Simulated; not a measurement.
# GaIr: one candidate structure, part 3 of 3

Where does GaIr go from the start given, CuPt (L1_1) type (R-3m, No. 166)?

DFT PBE, scalar-relativistic, plane waves, PAW. Earlier steps stand in the parts before.

**4. Relaxing cell and atoms**

Input file input.yaml:

```yaml
crystal:
  lattice:
    - [1.4599244329, 0.8428877643, 4.006362629]
    - [-1.4599244329, 0.8428877643, 4.006362629]
    - [0.0, -1.6857755286, 4.006362629]
  atoms:
    - { symbol: Ga, position: [0.0, 0.0, 0.0] }
    - { symbol: Ir, position: [0.5, 0.5, 0.5] }
basis:
  ecutwfc: 420
kpoints:
  mp_grid: { grid: [24, 24, 24] }
hamiltonian:
  xc: pbe
scf:
  occupations: { method: gaussian, width: 0.1 }
output:
  forces: true
  stress: true
  eigenvalues: true
relax:
  adjacent_minimum: "off"
  f_tol: 0.01
  max_steps: 80
  cell: { stress_tol: 0.05 }
```

Command:

```console
$ dft run input.yaml --threads 1 --pin off --max-ram 2560MiB --backend cpu --events-out ev --progress --plain --runs-dir out
```

Log:

```text
Warning: RAYON_NUM_THREADS=1 ignored (pool sized by the plan → 1); use --threads N
basis.fft_grid_basis auto: the FFT boxes are laid along the combinations [[1, 0, -1], [0, 1, -1], [0, 0, 1]] of the cell's own vectors, 2.920, 2.920 and 4.347 Å long. The dense box has 20×20×30 points. Along the cell's own vectors, as sized, it would have 30×30×30, 2.25 times as many. Of the 12 symmetry operations that the crystal satisfies within crystal.symmetry.tolerance (time reversal apart; of a slab, those that keep its plane) the dense box along the cell's own vectors carries 12, and the one as laid loses 8 of those. basis.fft_grid_basis: typed keeps the cell's own vectors: state it where this run's energies or levels are differenced outside the engine with another run's, or held beside a run that keeps those vectors.
Engine: dft, aarch64-unknown-linux-gnu
Pseudopotentials: kind: paw
Pseudopotential: Ga, paw, valence charge 13, recommended cutoff 420 eV (normal), Ga.paw
Pseudopotential: Ir, paw, valence charge 17, recommended cutoff 420 eV (normal), Ir.paw
Functional definition: PBE
  parameter kappa = 0.804
  parameter beta = 0.06672455060314922
  exchange = pbe_x(kappa = kappa, mu = beta*pi^2/3)
  correlation = pbe_c(beta = beta)
Crystal: 2 atoms, lattice volume = 29.580 Å³
Basis set: ecut = 420 eV, 565 PW (Γ), FFT grids on a1−a3, a2−a3, a3, exchange–correlation on 40×40×60 points (8 copies of the dense FFT grid, shifted against one another)
Bands: 19, of which v1, the nominal top of the filled ones, is band 15 counted from 1 (14 counted from 0)
Symmetry: 12 space group operations
Space group: R-3m (ITA 166), of the structure as read, at distance tolerance 3.1e-5 Å
k-points: 1313 of 13824
Non-local potential: Ga, projectors of the file, l = 0: 2, l = 1: 2, l = 2: 3, l = 3: 1
Non-local potential: Ir, projectors of the file, l = 0: 3, l = 1: 2, l = 2: 2, l = 3: 1
PAW form: soft (Blöchl's): semilocal exchange-correlation on the pseudo side does not see the compensation charge
PAW one-centre angular grid: Ga, 590 points (default); XC on 64 Gauss nodes
PAW one-centre angular grid: Ir, 590 points (default); XC on 64 Gauss nodes
Initial density: superposition of atomic densities (neutral atoms: chi_scale 0, normalization atom), corrected by the library's trained network
Initial wavefunctions: pseudopotential atomic-orbital guess
Functional: x = pbe(κ = 0.804, μ = 0.2195149727645171), c = pbe(β = 0.06672455060314922)
SCF iter   1: F=—  HF=-15718.810994 eV  |F-HF|=—  |Δ(HF+E_count)|=         —  Δρ=6.57e-3  dr2=1.55e-2  ethr=1.77e-3  ⟨swp⟩=4.8  Hψ=101975  notcnv=0
preconditioner: auto → Kerker (q_TF=auto, 2.735 Å⁻¹)  [metal: Δε(μ)=0.001 eV  Ē_g=14.011 eV  σ=0.100 eV  W_gap=0.00  n_scr=14 (ndim 8)  ℏωp=32.0 eV  f_vac=0.000  D(μ)=1.31/eV (n_scr^D=14)]
SCF iter   2: F=—  HF=-15718.809348 eV  |F-HF|=—  |Δ(HF+E_count)|=   1.65e-3  Δρ=3.63e-3  dr2=4.89e-3  ethr=5.18e-5  ⟨swp⟩=1.0  Hψ=35457  notcnv=0
SCF iter   3: F=—  HF=-15718.808400 eV  |F-HF|=—  |Δ(HF+E_count)|=   9.47e-4  Δρ=1.05e-3  dr2=7.15e-4  ethr=1.63e-5  ⟨swp⟩=2.5  Hψ=39896  notcnv=0
SCF iter   4: F=—  HF=-15718.808184 eV  |F-HF|=—  |Δ(HF+E_count)|=   2.17e-4  Δρ=4.69e-4  dr2=5.49e-5  ethr=2.38e-6  ⟨swp⟩=2.0  Hψ=34828  notcnv=0
SCF iter   5: F=—  HF=-15718.808156 eV  |F-HF|=—  |Δ(HF+E_count)|=   2.78e-5  Δρ=1.97e-4  dr2=6.33e-6  ethr=1.83e-7  ⟨swp⟩=2.1  Hψ=36653  notcnv=0
SCF iter   6: F=—  HF=-15718.808155 eV  |F-HF|=—  |Δ(HF+E_count)|=   8.23e-7  Δρ=4.07e-5  dr2=1.97e-7  ethr=2.11e-8  ⟨swp⟩=2.2  Hψ=38409  notcnv=0
SCF iter   7: F=-15718.808155 eV  HF=-15718.808155 eV  |F-HF|=3.71e-10  |Δ(HF+E_count)|=   9.39e-8  Δρ=4.67e-6  dr2=4.68e-9  ethr=3.33e-10  ⟨swp⟩=4.9  Hψ=103474  notcnv=0
SCF 1 converged in 7 iterations: F = -15718.808155 eV  dr2 = 4.68e-9
relax step   1: F+E_penalty+E_count = -15718.80815513 eV  Δ(F+E_penalty+E_count) = +0.000e0 eV  max|allowed force component| = 1.788e-29 eV/Å  Δτ_max = 0.0000 Å  P = +0.045 GPa  Ω = 29.580 Å³  (7 SCF iters, dr2 threshold 1.00e-7 eV, accepted)
Crystal: 2 atoms, lattice volume = 29.237 Å³
Initial density: handed on by an earlier stage of this run
Initial wavefunctions: those handed on with the density
iter 1 solved again at ethr=1.20e-5 eV; its pass at ethr=3.10e-3 eV (dr2=3.60e-3 eV) is discarded
SCF iter   1: F=—  HF=-15718.818024 eV  |F-HF|=—  |Δ(HF+E_count)|=         —  Δρ=3.59e-3  dr2=3.40e-3  ethr=1.20e-5  ⟨swp⟩=2.1  Hψ=156573  notcnv=0
preconditioner: auto → Kerker (q_TF=auto, 2.740 Å⁻¹)  [metal: Δε(μ)=0.004 eV  Ē_g=14.077 eV  σ=0.100 eV  W_gap=0.02  n_scr=14 (ndim 8)  ℏωp=32.2 eV  f_vac=0.000  D(μ)=1.38/eV (n_scr^D=14)]
SCF iter   2: F=—  HF=-15718.817485 eV  |F-HF|=—  |Δ(HF+E_count)|=   5.39e-4  Δρ=1.53e-3  dr2=3.22e-4  ethr=1.13e-5  ⟨swp⟩=1.0  Hψ=25030  notcnv=0
SCF iter   3: F=—  HF=-15718.817445 eV  |F-HF|=—  |Δ(HF+E_count)|=   4.03e-5  Δρ=5.74e-4  dr2=4.77e-5  ethr=1.07e-6  ⟨swp⟩=2.0  Hψ=32558  notcnv=0
SCF iter   4: F=—  HF=-15718.817438 eV  |F-HF|=—  |Δ(HF+E_count)|=   7.15e-6  Δρ=1.80e-4  dr2=6.41e-6  ethr=1.59e-7  ⟨swp⟩=2.2  Hψ=34926  notcnv=0
SCF iter   5: F=—  HF=-15718.817436 eV  |F-HF|=—  |Δ(HF+E_count)|=   2.00e-6  Δρ=6.02e-5  dr2=1.14e-6  ethr=2.14e-8  ⟨swp⟩=2.8  Hψ=46847  notcnv=0
SCF iter   6: F=-15718.817435 eV  HF=-15718.817435 eV  |F-HF|=2.41e-8  |Δ(HF+E_count)|=   1.39e-7  Δρ=1.24e-5  dr2=3.83e-8  ethr=6.67e-10  ⟨swp⟩=3.1  Hψ=100180  notcnv=0
the search or the solves at the SCF's close seem to have found levels that the self-consistency loop had missed (the run counts 1). By its estimate they hold under 1e-12 electrons; where the run keeps them, the occupations were computed again with them
SCF 2 converged in 6 iterations: F = -15718.817435 eV  dr2 = 3.83e-8
relax step   2: F+E_penalty+E_count = -15718.81743537 eV  Δ(F+E_penalty+E_count) = -9.280e-3 eV  max|allowed force component| = 1.367e-29 eV/Å  Δτ_max = 0.0000 Å  P = +1.494 GPa  Ω = 29.237 Å³  energy of the carried Pulay correction = +2.244e-4 eV  (6 SCF iters, dr2 threshold 2.00e-7 eV, accepted)
Crystal: 2 atoms, lattice volume = 29.731 Å³
Basis set: ecut = 420 eV, 571 PW (Γ), FFT grids on a1−a3, a2−a3, a3, exchange–correlation on 40×40×60 points (8 copies of the dense FFT grid, shifted against one another)
iter 1 solved again at ethr=1.01e-6 eV; its pass at ethr=3.10e-3 eV (dr2=3.04e-4 eV) is discarded
SCF iter   1: F=—  HF=-15718.816217 eV  |F-HF|=—  |Δ(HF+E_count)|=         —  Δρ=1.01e-3  dr2=3.57e-4  ethr=1.01e-6  ⟨swp⟩=2.7  Hψ=153960  notcnv=0
preconditioner: auto → Kerker (q_TF=auto, 2.732 Å⁻¹)  [metal: Δε(μ)=0.002 eV  Ē_g=13.935 eV  σ=0.100 eV  W_gap=0.01  n_scr=14 (ndim 8)  ℏωp=31.9 eV  f_vac=0.000  D(μ)=1.41/eV (n_scr^D=14)]
SCF iter   2: F=—  HF=-15718.816162 eV  |F-HF|=—  |Δ(HF+E_count)|=   5.48e-5  Δρ=4.21e-4  dr2=3.63e-5  ethr=1.01e-6  ⟨swp⟩=2.2  Hψ=30055  notcnv=0
SCF iter   3: F=—  HF=-15718.816161 eV  |F-HF|=—  |Δ(HF+E_count)|=   1.51e-6  Δρ=1.86e-4  dr2=6.51e-6  ethr=1.21e-7  ⟨swp⟩=2.1  Hψ=32438  notcnv=0
SCF iter   4: F=—  HF=-15718.816160 eV  |F-HF|=—  |Δ(HF+E_count)|=   1.50e-7  Δρ=7.63e-5  dr2=1.40e-6  ethr=2.17e-8  ⟨swp⟩=2.1  Hψ=32668  notcnv=0
SCF iter   5: F=-15718.816160 eV  HF=-15718.816160 eV  |F-HF|=3.88e-8  |Δ(HF+E_count)|=   8.20e-7  Δρ=2.26e-5  dr2=7.63e-8  ethr=6.67e-10  ⟨swp⟩=3.6  Hψ=109556  notcnv=0
SCF 3 converged in 5 iterations: F = -15718.816160 eV  dr2 = 7.63e-8
relax step   3: F+E_penalty+E_count = -15718.81615971 eV  Δ(F+E_penalty+E_count) = +1.276e-3 eV  max|allowed force component| = 2.104e-29 eV/Å  Δτ_max = 0.0000 Å  P = -2.005 GPa  Ω = 29.731 Å³  energy of the carried Pulay correction = -3.058e-5 eV  (5 SCF iters, dr2 threshold 2.00e-7 eV, rejected (line search))
Crystal: 2 atoms, lattice volume = 29.451 Å³
iter 1 solved again at ethr=1.87e-7 eV; its pass at ethr=3.10e-3 eV (dr2=5.61e-5 eV) is discarded
SCF iter   1: F=—  HF=-15718.818307 eV  |F-HF|=—  |Δ(HF+E_count)|=         —  Δρ=5.46e-4  dr2=7.70e-5  ethr=1.87e-7  ⟨swp⟩=3.0  Hψ=155497  notcnv=0
preconditioner: auto → Kerker (q_TF=auto, 2.737 Å⁻¹)  [metal: Δε(μ)=0.003 eV  Ē_g=14.010 eV  σ=0.100 eV  W_gap=0.02  n_scr=14 (ndim 8)  ℏωp=32.1 eV  f_vac=0.000  D(μ)=1.39/eV (n_scr^D=14)]
SCF iter   2: F=—  HF=-15718.818296 eV  |F-HF|=—  |Δ(HF+E_count)|=   1.15e-5  Δρ=2.63e-4  dr2=1.12e-5  ethr=1.87e-7  ⟨swp⟩=2.3  Hψ=33684  notcnv=0
SCF iter   3: F=—  HF=-15718.818294 eV  |F-HF|=—  |Δ(HF+E_count)|=   2.16e-6  Δρ=1.01e-4  dr2=1.84e-6  ethr=3.73e-8  ⟨swp⟩=2.2  Hψ=33271  notcnv=0
SCF iter   4: F=—  HF=-15718.818294 eV  |F-HF|=—  |Δ(HF+E_count)|=   3.16e-7  Δρ=3.88e-5  dr2=3.61e-7  ethr=6.14e-9  ⟨swp⟩=2.1  Hψ=32541  notcnv=0
SCF iter   5: F=—  HF=-15718.818294 eV  |F-HF|=—  |Δ(HF+E_count)|=   2.43e-7  Δρ=1.39e-5  dr2=2.56e-8  ethr=1.20e-9  ⟨swp⟩=2.0  Hψ=36411  notcnv=0
SCF iter   6: F=—  HF=-15718.818294 eV  |F-HF|=—  |Δ(HF+E_count)|=   1.81e-8  Δρ=2.33e-6  dr2=9.79e-10  ethr=8.52e-11  ⟨swp⟩=2.6  Hψ=46781  notcnv=0
SCF iter   7: F=—  HF=-15718.818294 eV  |F-HF|=—  |Δ(HF+E_count)|=  1.44e-10  Δρ=4.32e-7  dr2=4.30e-11  ethr=3.26e-12  ⟨swp⟩=2.5  Hψ=37520  notcnv=0
SCF iter   8: F=-15718.818294 eV  HF=-15718.818294 eV  |F-HF|=1.82e-12  |Δ(HF+E_count)|=  1.27e-11  Δρ=1.39e-7  dr2=4.89e-12  ethr=1.00e-12  ⟨swp⟩=5.0  Hψ=109443  notcnv=0
SCF 4 converged in 8 iterations: F = -15718.818294 eV  dr2 = 4.89e-12
relax step   4: F+E_penalty+E_count = -15718.81829361 eV  Δ(F+E_penalty+E_count) = -8.582e-4 eV  max|allowed force component| = 2.019e-28 eV/Å  Δτ_max = 0.0000 Å  P = -0.029 GPa  Ω = 29.451 Å³  energy of the carried Pulay correction = +1.111e-4 eV  (8 SCF iters, accepted)
Initial wavefunctions: pseudopotential atomic-orbital guess (no wavefunctions were taken with the density)
iter 1 solved again at ethr=5.65e-9 eV; its pass at ethr=3.10e-3 eV (dr2=1.69e-6 eV) is discarded
SCF iter   1: F=—  HF=-15718.818118 eV  |F-HF|=—  |Δ(HF+E_count)|=         —  Δρ=2.59e-4  dr2=5.04e-7  ethr=5.65e-9  ⟨swp⟩=3.0  Hψ=178428  notcnv=0
preconditioner: auto → Kerker (q_TF=auto, 2.737 Å⁻¹)  [metal: Δε(μ)=0.002 eV  Ē_g=14.009 eV  σ=0.100 eV  W_gap=0.01  n_scr=14 (ndim 8)  ℏωp=32.1 eV  f_vac=0.000  D(μ)=1.38/eV (n_scr^D=14)]
SCF iter   2: F=—  HF=-15718.818150 eV  |F-HF|=—  |Δ(HF+E_count)|=   3.13e-5  Δρ=1.32e-4  dr2=1.39e-7  ethr=1.68e-9  ⟨swp⟩=1.0  Hψ=24947  notcnv=0
SCF iter   3: F=—  HF=-15718.818162 eV  |F-HF|=—  |Δ(HF+E_count)|=   1.23e-5  Δρ=7.58e-6  dr2=3.25e-9  ethr=4.62e-10  ⟨swp⟩=2.0  Hψ=31192  notcnv=0
SCF iter   4: F=—  HF=-15718.818162 eV  |F-HF|=—  |Δ(HF+E_count)|=   2.07e-8  Δρ=1.70e-6  dr2=5.11e-10  ethr=1.08e-11  ⟨swp⟩=2.0  Hψ=38818  notcnv=0
SCF iter   5: F=—  HF=-15718.818162 eV  |F-HF|=—  |Δ(HF+E_count)|=  7.28e-12  Δρ=3.19e-7  dr2=2.05e-11  ethr=1.70e-12  ⟨swp⟩=2.4  Hψ=41415  notcnv=0
SCF iter   6: F=-15718.818162 eV  HF=-15718.818162 eV  |F-HF|=0.00e0  |Δ(HF+E_count)|=  5.46e-12  Δρ=1.25e-7  dr2=2.22e-12  ethr=1.00e-12  ⟨swp⟩=5.0  Hψ=105903  notcnv=0
SCF 5 converged in 6 iterations: F = -15718.818162 eV  dr2 = 2.22e-12
relax step   5: F+E_penalty+E_count = -15718.81816187 eV  Δ(F+E_penalty+E_count) = +1.317e-4 eV  max|allowed force component| = 1.010e-28 eV/Å  Δτ_max = 0.0000 Å  P = -0.027 GPa  Ω = 29.451 Å³  stress off target by 4.30e-2 GPa  SCF on the basis re-selected at this cell (its energy is not comparable with the rows above)  (6 SCF iters)
basis re-selected at this cell: Δ(F+E_penalty+E_count) = +1.317e-4 eV, ΔP = +0.002 GPa vs the last step (what re-selecting the basis moved, of the pressure what is left beyond the Pulay correction that the steps carried, after the strain that the cell walked since its last selection, with what the two solves' SCF thresholds leave and, on support functions, any second-order correction that the steps lacked; it is no measure of the basis error at this ecutwfc). This SCF's stress stands 4.30e-2 GPa from its target on what of the cell is left free (relax.cell.stress_tol is 5.00e-2 GPa) and its largest allowed force component is 1.01e-28 eV/Å (relax.f_tol is 1.00e-2 eV/Å): within both
SCF converged after 6 iterations
Free energy (F): -15718.818162 eV
Harris-Foulkes:  -15718.818162 eV  (|F-HF|=0.00e0)
Internal energy: -15718.811242 eV  (E = F + TS)
E sigma→0 (E₀):  -15718.814702 eV
Entropy (-TS):   -0.006920 eV (-3.460 meV/atom)
Fermi energy:    18.587262 eV
--- Per-component energies (eV) ---
  E_band       = -113.039607
  E_kinetic    = 741.082517
  E_local      = -2783.431712  (includes V_loc(G=0)·N_el)
  E_nonlocal   = 498.386077
  E_hartree    = 1217.324612
  E_xc         = -337.591323
  E_vxc        = -358.867333  (∫ρ·V_xc dr)
  E_paw        = -11213.347064  (= ΣΔE_a)
  E_vpaw       = -644.858299  (= ΣTr[D̂ρ^β])
  E_aug_tail   = -0.000069  (compensation charges beyond the density's cutoff)
  E_ewald      = -3841.234280
  E_smearing   = -0.006920  (= −TS)
  E_closure    = 0.000000  (closes the sum)
  Σ components = -15718.818162   (vs F -15718.818162, Δ=0.00e0)
--- Forces (eV/Å), atoms counted from 1 ---
  atom   1  Ga     0.00000000     0.00000000     0.00000000
  atom   2  Ir    -0.00000000     0.00000000     0.00000000
  max |Σ_I F_I| component: 3.37e-28 eV/Å
--- Stress (GPa, compression-positive) ---
       -0.018886       0.000000       0.000000
        0.000000      -0.018886       0.000000
        0.000000       0.000000      -0.042998
  P = ⅓ Tr σ = -0.0269 GPa (-0.269 kbar)
--- Band table (eV; the first three rows and the last of 1313) ---
  k-point 0: bands = ["-73.3571", "-30.1762", "-30.1636", "-30.1636", "3.6680", "3.6966", "3.6966", "3.8866", "3.8866", "6.8140", "13.1306", "15.9449", "15.9449", "16.9208", "17.8307", "17.8307", "23.1090", "29.7943", "29.7943"]
  k-point 1: bands = ["-73.3568", "-30.1755", "-30.1692", "-30.1650", "3.6718", "3.6954", "3.7012", "3.8837", "3.8864", "6.8637", "13.1734", "15.8908", "15.9887", "16.6796", "17.8076", "18.1088", "23.1190", "29.4602", "29.7479"]
  k-point 2: bands = ["-73.3558", "-30.1856", "-30.1734", "-30.1690", "3.6783", "3.6964", "3.7146", "3.8753", "3.8857", "7.0123", "13.2973", "15.7292", "16.1189", "16.2836", "17.7406", "18.6172", "23.1544", "28.6070", "29.6187"]
  k-point 1312: bands = ["-73.3571", "-30.1801", "-30.1638", "-30.1638", "3.6970", "3.7091", "3.7091", "3.9097", "3.9097", "8.9642", "10.1348", "15.1767", "15.8162", "15.8162", "17.7461", "17.7461", "29.2850", "31.7472", "31.7472"]
--- Relaxed structure (4 steps of the walk, 3 accepted, 1 SCFs on fresh bases) ---
  F+E_penalty+E_count = -15718.81816187 eV   max|allowed force component| = 1.010e-28 eV/Å   (the final SCF, on the basis selected at the relaxed cell)
  cell:  # Å, volume = 29.4510 Å³
    - [1.4422159372442693, 0.8326637595975473, 4.087421529110441]
    - [-1.4422159372442693, 0.8326637595975473, 4.087421529110441]
    - [4.161648344013313e-18, -1.6653275191950947, 4.087421529110441]
  atoms:
    - { symbol: Ga, position: [-1.1266824112435045e-36, -1.1266824112435045e-36, -1.1266824112435045e-36] }
    - { symbol: Ir, position: [0.5000000000000001, 0.5000000000000001, 0.5000000000000001] }
```

Run time: 3.9 min. Hardware: 1 thread of Arm Neoverse V1, shared host; peak memory 0.91 GiB.

Relaxation path:

| step | energy from step 1 (eV/cell) | largest force component (eV/Å) | pressure (GPa) | volume (Å³) |
| --- | --- | --- | --- | --- |
| 1 | 0.0000 | 0.0000 | 0.05 | 29.58 |
| 2 | -0.0093 | 0.0000 | 1.49 | 29.24 |
| 3 | -0.0080 | 0.0000 | -2.01 | 29.73 |
| 4 | -0.0101 | 0.0000 | -0.03 | 29.45 |
| 5 | -0.0100 | 0.0000 | -0.03 | 29.45 |

Step 1 is the start. Step 5 repeats the geometry before it on a plane-wave basis chosen anew for that cell, so its energy need not be comparable with the rows above. Step 3 was tried and not accepted.

Lengths and angles in the start's conventional setting:

|  | before | after | change |
| --- | --- | --- | --- |
| a (Å) | 2.920 | 2.884 | -1.2 % |
| b (Å) | 2.920 | 2.884 | -1.2 % |
| c (Å) | 12.019 | 12.262 | +2.0 % |
| volume (Å³/atom) | 14.79 | 14.73 | -0.4 % |
| shortest distance (Å) | 2.618 | 2.636 | +0.7 % |
| space group (0.01 Å) | R-3m | R-3m | same |

The run keeps the 12 symmetry operations of the start, so it could not have lowered the symmetry.

**5. Results**

This closing draws on all 3 parts. Changes of volume or cell count from the first structure of part 1.

Formation energies count from the elements, computed with the same settings in runs not shown here.

| quantity | value |
| --- | --- |
| cell (conventional) | a = 2.884 Å, b = 2.884 Å, c = 12.262 Å, α = 90.00°, β = 90.00°, γ = 120.00° |
| space group | R-3m (No. 166) |
| volume | 14.73 Å³/atom |
| gap on the mesh | none (metal) |
| formation energy from the elements | -0.241 eV/atom |

In words: The space group stayed R-3m, and from the first guess the volume went from 13.36 to 14.73 Å³/atom. With -0.24 eV/atom it lies under the elements, which doesn't yet make it stable against other compounds of them. The runs treat Ir without spin-orbit coupling.
